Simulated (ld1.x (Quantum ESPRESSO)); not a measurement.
# Hafnium: generating and testing a PAW potential

Aim: build the potential from the settings below, then test how well it stands in for the atom: other configurations, scattering, ghost states and the plane-wave cutoff that it needs.

Program: ld1.x (Quantum ESPRESSO) 7.5. Reference atom: LDA (PW92), scalar-relativistic, spherical and spin-unpolarised. All values are calculated.

### 1 The atom and the settings

The settings as typed:

```
element                 : hafnium (Hf, Z = 72)
type                    : PAW
frozen core             : [Kr] 4d10 4f14
valence charge          : 12
reference configuration : 5s2 5p6 5d2 6s1.5 6p0 (charge +0.5)
partial waves           : 5s (bound): rcut 1.45, rcutus 1.55 bohr; 6s (bound): rcut 1.45, rcutus 1.55 bohr; 5p (bound): rcut 2.00, rcutus 2.10 bohr; 6p (bound, empty): rcut 2.00, rcutus 2.10 bohr; 5d (bound): rcut 2.25, rcutus 2.80 bohr; 5d channel at 0.35 Ry: rcut 2.25, rcutus 2.80 bohr
local potential         : all-electron potential smoothed inside 1.30 bohr (lloc = -1)
core correction         : Bessel-smoothed model core inside 1.35 bohr
augmentation charge     : BESSEL, radius 1.35 bohr
```

### 2 Generation

Hf.in reads:

```
 &input
   title='Hf', zed=72., rel=1, dft='PW', iswitch=3,
   config='[Xe] 4f14 5d2 6s1.5 6p0',
   nld=3, rlderiv=3.05, eminld=-7.0, emaxld=5.0, deld=0.02
 /
 &inputp
   pseudotype=3, lpaw=.true., tm=.true., lloc=-1, rcloc=1.30,
   nlcc=.true., new_core_ps=.true., rcore=1.35,
   which_augfun='BESSEL', rmatch_augfun=1.35,
   file_pseudopw='Hf.UPF', file_wfcaegen='ae.wfc', file_wfcncgen='nc.wfc', file_beta='beta', file_chi='chi', file_wfcusgen='us.wfc'
 /
6
5S  1  0   2.00   0.00  1.45  1.55  0.0
6S  2  0   1.50   0.00  1.45  1.55  0.0
5P  2  1   6.00   0.00  2.00  2.10  0.0
6P  3  1   0.00   0.00  2.00  2.10  0.0
5D  3  2   2.00   0.00  2.25  2.80  0.0
5D  3  2   0.00   0.35  2.25  2.80  0.0
 &test
   configts(1)='5s2 5p6 5d2 6s1.5 6p0'
 /
```

Launch:

```console
$ ld1.x < Hf.in > Hf.out
```

Output in Hf.out (without the banner and most projector matrices):

```text
     Program LD1 v.7.5
     --------------------------- All-electron run ----------------------------

     Hf
     scalar relativistic calculation

     atomic number is 72.00
     dft =PW   lsd =0 sic =0 latt =0  beta=0.20 tr2=1.0E-14
     Exchange-correlation= PW
                           (   1   4   0   0   0   0   0)
     mesh =1271 r(mesh) =  99.31870 a.u. xmin = -7.00 dx = 0.01250
     1 Ry =  13.60569312 eV, c = 137.03599908

     n l     nl                  e(Ry)          e(Ha)          e(eV)
     1 0     1S 1( 2.00)     -4794.7242     -2397.3621    -65235.5455
     2 0     2S 1( 2.00)      -820.2759      -410.1380    -11160.4227
     2 1     2P 1( 6.00)      -720.5534      -360.2767     -9803.6285
     3 0     3S 1( 2.00)      -187.0511       -93.5255     -2544.9597
     3 1     3P 1( 6.00)      -157.2645       -78.6323     -2139.6931
     4 0     4S 1( 2.00)       -37.8313       -18.9156      -514.7207
     4 1     4P 1( 6.00)       -28.0547       -14.0273      -381.7030
     3 2     3D 1(10.00)      -121.9500       -60.9750     -1659.2137
     5 0     5S 1( 2.00)        -5.1831        -2.5916       -70.5201
     5 1     5P 1( 6.00)        -2.8712        -1.4356       -39.0642
     4 2     4D 1(10.00)       -15.4209        -7.7105      -209.8127
     4 3     4F 1(14.00)        -1.4979        -0.7490       -20.3800
     5 2     5D 1( 2.00)        -0.4437        -0.2218        -6.0363
     6 0     6S 1( 1.50)        -0.5999        -0.2999        -8.1615
     6 1     6P 1( 0.00)        -0.2854        -0.1427        -3.8835

     final scf error:  9.5E-15 reached in  29 iterations

     Etot =  -30138.153028 Ry,  -15069.076514 Ha, -410050.461400 eV

     Ekin =   33018.207912 Ry,   16509.103956 Ha,  449235.604315 eV
     Encl =  -74353.865310 Ry,  -37176.932655 Ha,-1011635.873916 eV
     Eh   =   11794.469260 Ry,    5897.234630 Ha,  160471.929301 eV
     Exc  =    -596.964890 Ry,    -298.482445 Ha,   -8122.121100 eV

     normalization and overlap integrals

     s(1S/1S) =  1.000000  <r> =   0.0190  <r2> =    0.0005  r(max) =   0.0120
     s(2S/2S) =  1.000000  <r> =   0.0804  <r2> =    0.0076  r(max) =   0.0679
     s(2P/2P) =  1.000000  <r> =   0.0717  <r2> =    0.0063  r(max) =   0.0556
     s(3S/3S) =  1.000000  <r> =   0.2088  <r2> =    0.0499  r(max) =   0.1917
     s(3P/3P) =  1.000000  <r> =   0.2087  <r2> =    0.0505  r(max) =   0.1893
     s(4S/4S) =  1.000000  <r> =   0.4685  <r2> =    0.2479  r(max) =   0.4375
     s(4P/4P) =  1.000000  <r> =   0.4979  <r2> =    0.2822  r(max) =   0.4599
     s(3D/3D) =  1.000000  <r> =   0.1890  <r2> =    0.0419  r(max) =   0.1550
     s(5S/5S) =  1.000000  <r> =   1.1344  <r2> =    1.4491  r(max) =   1.0109
     s(5P/5P) =  1.000000  <r> =   1.3427  <r2> =    2.0525  r(max) =   1.1599
     s(4D/4D) =  1.000000  <r> =   0.5354  <r2> =    0.3327  r(max) =   0.4716
     s(4F/4F) =  1.000000  <r> =   0.6772  <r2> =    0.5951  r(max) =   0.4542
     s(5D/5D) =  1.000000  <r> =   2.3663  <r2> =    6.8446  r(max) =   1.6876
     s(6S/6S) =  1.000000  <r> =   3.2908  <r2> =   12.2626  r(max) =   2.8175
     s(6P/6P) =  1.000000  <r> =   4.4769  <r2> =   22.8377  r(max) =   3.8032

     ------------------------ End of All-electron run ------------------------

     --------------------- Generating PAW atomic setup --------------------

      Generating local potential from pseudized AE potential:
      Matching radius rcloc =   1.3000

      Local pseudo, rcloc= 1.314 Estimated cut-off energy=    14.33 Ry

      Computing core charge for nlcc:

       r > 1.36 : true rho core
      Core charge pseudized with two Bessel functions
      Integrated core pseudo-charge :   8.08
      Wfc-us  5S rcutus= 1.566  Estimated cut-off energy=    21.55 Ry
      Wfc-us  6S rcutus= 1.566  Estimated cut-off energy=    40.51 Ry
      Wfc-us  5P rcutus= 2.113  Estimated cut-off energy=    19.08 Ry
      Wfc-us  6P rcutus= 2.113  Estimated cut-off energy=    35.31 Ry
      Wfc-us  5D rcutus= 2.782  Estimated cut-off energy=    14.92 Ry
      Wfc-us  5D rcutus= 2.782  Estimated cut-off energy=    23.54 Ry

     Required augmentation: BESSEL   radius:    1.350000
     Suggested rho cutoff for augmentation:  53.32 Ry

     Estimated PAW energy = -677.380637 Ryd

     The PAW screened D coefficients
    18.16084     6.09124     0.00000     0.00000     0.00000     0.00000
     6.09124     2.07167     0.00000     0.00000     0.00000     0.00000
     0.00000     0.00000     1.54020     1.76061     0.00000     0.00000
     0.00000     0.00000     1.76061     1.00539     0.00000     0.00000
     0.00000     0.00000     0.00000     0.00000    -0.05148     0.10050
     0.00000     0.00000     0.00000     0.00000     0.10050     0.13555

     The PAW descreened D coefficients (US)
     3.91523     1.25584     0.00000     0.00000     0.00000     0.00000
     1.25584     0.38925     0.00000     0.00000     0.00000     0.00000
     0.00000     0.00000     4.17591    -0.80417     0.00000     0.00000
     0.00000     0.00000    -0.80417    -1.26026     0.00000     0.00000
     0.00000     0.00000     0.00000     0.00000     4.06511     2.38098
     0.00000     0.00000     0.00000     0.00000     2.38098     1.21260

     ------------------- End of pseudopotential generation -------------------

     [... the all-electron block is printed once more ...]


     Computing logarithmic derivative in   3.05599
     Computing logarithmic derivative in   3.05599
     Computing the partial wave expansion
     R is outside the sphere for l=    0 j= 0.00
     R is outside the sphere for l=    0 j= 0.00
     R is outside the sphere for l=    1 j= 0.00
     R is outside the sphere for l=    1 j= 0.00
     R is outside the sphere for l=    2 j= 0.00
     R is outside the sphere for l=    2 j= 0.00

     ---------------------- Testing the pseudopotential ----------------------

     Hf
     scalar relativistic calculation

     atomic number is 72.00   valence charge is 12.00
     dft = SLA  PW   NOGX NOGC   lsd =0 sic =0 latt =0  beta=0.20 tr2=1.0E-14
     mesh =1271 r(mesh) =  99.31870 xmin = -7.00 dx = 0.01250

     n l     nl             e AE (Ry)        e PS (Ry)    De AE-PS (Ry)
     1 0     5S   1( 2.00)       -5.18313       -5.18306       -0.00007
     2 1     5P   1( 6.00)       -2.87117       -2.87112       -0.00005
     3 2     5D   1( 2.00)       -0.44366       -0.44365       -0.00001
     2 0     6S   1( 1.50)       -0.59986       -0.59985       -0.00001
     3 1     6P   1( 0.00)       -0.28543       -0.28543       -0.00000

     eps = 1.8E-15  iter =  6

     Etot =  -30138.153028 Ry,  -15069.076514 Ha, -410050.461400 eV
     Etotps =  -677.380624 Ry,    -338.690312 Ha,   -9216.232904 eV

     Ekin =     200.953422 Ry,     100.476711 Ha,    2734.110593 eV
     Encl =    -353.713058 Ry,    -176.856529 Ha,   -4812.511316 eV
     Ehrt =      72.344193 Ry,      36.172097 Ha,     984.292890 eV
     Ecxc =    -596.965182 Ry,    -298.482591 Ha,   -8122.125071 eV
     (Ecc =     -12.958946 Ry,      -6.479473 Ha,    -176.315441 eV)

     ---------------------- End of pseudopotential test ----------------------
```

It took 4.7 s on 1 thread of Intel Xeon Platinum 8375C at 2.90GHz, shared host. (Generation and the later configuration tests together.)

Partial waves on a coarse radial grid (AE all-electron, PS pseudo):

```
r (bohr)    5d AE   5d PS
   0.140   0.1725  0.0010
   0.280  -0.1498  0.0078
   0.420  -0.2797  0.0252
   0.560  -0.1561  0.0567
   0.700   0.0510  0.1035
   0.840   0.2492  0.1647
   0.980   0.4077  0.2371
   1.120   0.5227  0.3159
   1.260   0.6000  0.3953
   1.400   0.6472  0.4695
   1.540   0.6715  0.5330
   1.680   0.6791  0.5818
   1.820   0.6745  0.6138
   1.960   0.6614  0.6286
   2.100   0.6423  0.6279
   2.240   0.6193  0.6150
   2.380   0.5938  0.5934
   2.520   0.5668  0.5672
   2.660   0.5391  0.5392
   2.800   0.5113  0.5113
   2.940   0.4836  0.4836
   3.080   0.4564  0.4564
   3.220   0.4300  0.4300
   3.360   0.4043  0.4043
   3.500   0.3796  0.3796
   3.640   0.3559  0.3559
```

(Part 1 of 2 ends here.)
